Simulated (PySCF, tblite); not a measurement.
# C₃H₁₀OSi₃: geometry, infrared bands and NMR shifts

Aim: predict the infrared bands and NMR shifts of C₃H₁₀OSi₃ (`C=C(C=O)[SiH]([SiH3])[SiH3]`).

Programs: tblite 0.8.0 and PySCF 2.14.0, with density-fitted response routines of our own. Each step states its level of theory. These are calculated values for one molecule in the gas phase, unless marked as measured. Atoms are numbered from 0 throughout.

### Step 1. Starting geometry

17 atoms, charge 0, multiplicity 1; geometry from: force field or distance geometry start.

Bonds of the start (Å): C0–C1 1.35, C1–C2 1.48, C2–O3 1.24, C1–Si4 1.84, Si4–Si5 2.29, Si4–Si6 2.30, C0–H7 1.10, C0–H8 1.09, C2–H9 1.11, Si4–H10 1.49, Si5–H11 1.49, Si5–H12 1.47, Si5–H13 1.49, Si6–H14 1.49, Si6–H15 1.50, Si6–H16 1.48.

### Step 2. Geometry optimisation with GFN2-xTB

The job: settings as JSON, then the geometry in Å.

```
{"job": {"kind": "relax", "xc": "GFN2-xTB", "basis": "xTB"}, "charge": 0, "multiplicity": 1}
C     -1.087900    -1.973300     1.313300
C     -0.592100    -1.188700     0.333400
C     -0.586700    -1.748100    -1.036100
O     -0.161000    -1.124100    -2.014000
Si     0.108100     0.484200     0.625300
Si     2.301200     0.624200    -0.034900
Si    -0.999300     2.091300    -0.598700
H     -1.122800    -1.639900     2.356400
H     -1.496600    -2.963600     1.120500
H     -1.028500    -2.756800    -1.147700
H     -0.003700     0.796500     2.074400
H      2.869500     1.931500     0.389000
H      2.486900     0.495300    -1.489400
H      3.102300    -0.441600     0.638200
H     -0.532100     3.449100    -0.189700
H     -2.461100     2.019700    -0.292700
H     -0.803300     1.956300    -2.057300
```

Launch:

```console
OMP_NUM_THREADS=1 python probes_run.py task.json out
```

One launch serves the whole session: the jobs run in the order shown.

**Question.** This job is followed by: GFN2-xTB harmonic vibrations, gas phase; GIAO PBE0/pcSseg-1 NMR shielding, non-relativistic, gas phase. Predict these results of the whole session: strongest single infrared mode (GFN2-xTB); zero-point energy (GFN2-xTB); 13C shifts against TMS (PBE0/pcSseg-1); 1H shifts against TMS (PBE0/pcSseg-1, means over atoms taken as alike); 17O shifts against H2O (PBE0/pcSseg-1); 29Si shifts against TMS (PBE0/pcSseg-1, means over atoms taken as alike).

**Answer**, as computed:

| quantity | value |
| --- | --- |
| strongest single infrared mode (GFN2-xTB) | 764 cm⁻¹, 808 km/mol |
| zero-point energy (GFN2-xTB) | 66.1 kcal/mol |
| 13C shifts against TMS (PBE0/pcSseg-1) | 203.7, 159.3, 154.4 ppm |
| 1H shifts against TMS (PBE0/pcSseg-1, means over atoms taken as alike) | 9.78, 7.40, 6.96, 4.01, 3.60 ppm |
| 17O shifts against H2O (PBE0/pcSseg-1) | 697.8 ppm |
| 29Si shifts against TMS (PBE0/pcSseg-1, means over atoms taken as alike) | -83.0, -107.7 ppm |

In words: Over 58 steps the energy fell by 0.252 eV; of the close pairs, C1–Si4 changed most, 1.837 to 1.904 Å. The lowest mode is imaginary (40i cm⁻¹), so the xTB geometry is not a minimum. The strongest single mode, at 764 cm⁻¹, is spread over several atoms, H16, H12, H14, H11 among them. GFN2-xTB is a fitted tight-binding method: band positions and strengths are rough. Its intensities can rank the bands wrongly. C2 (aldehyde carbonyl carbon) lies farthest downfield among carbon, at 203.7 ppm; low-lying n→π* states of the double bond to the heteroatom give a large paramagnetic term (-264 ppm). The most deshielded hydrogen is H9 (hydrogen on an aldehyde carbonyl carbon), at 9.78 ppm: the C=O anisotropy and electron withdrawal place aldehyde protons far downfield. At PBE0/pcSseg-1: The largest span, 1311 ppm, is at O3, where the paramagnetic term is -766 ppm.

Wall times with 17 atoms in the input: PBE0/pcSseg-1 NMR shielding in PySCF, 1.8 min, on one thread of Intel Xeon at 2.5 GHz. The hosts were shared with other jobs, which can slow a run.
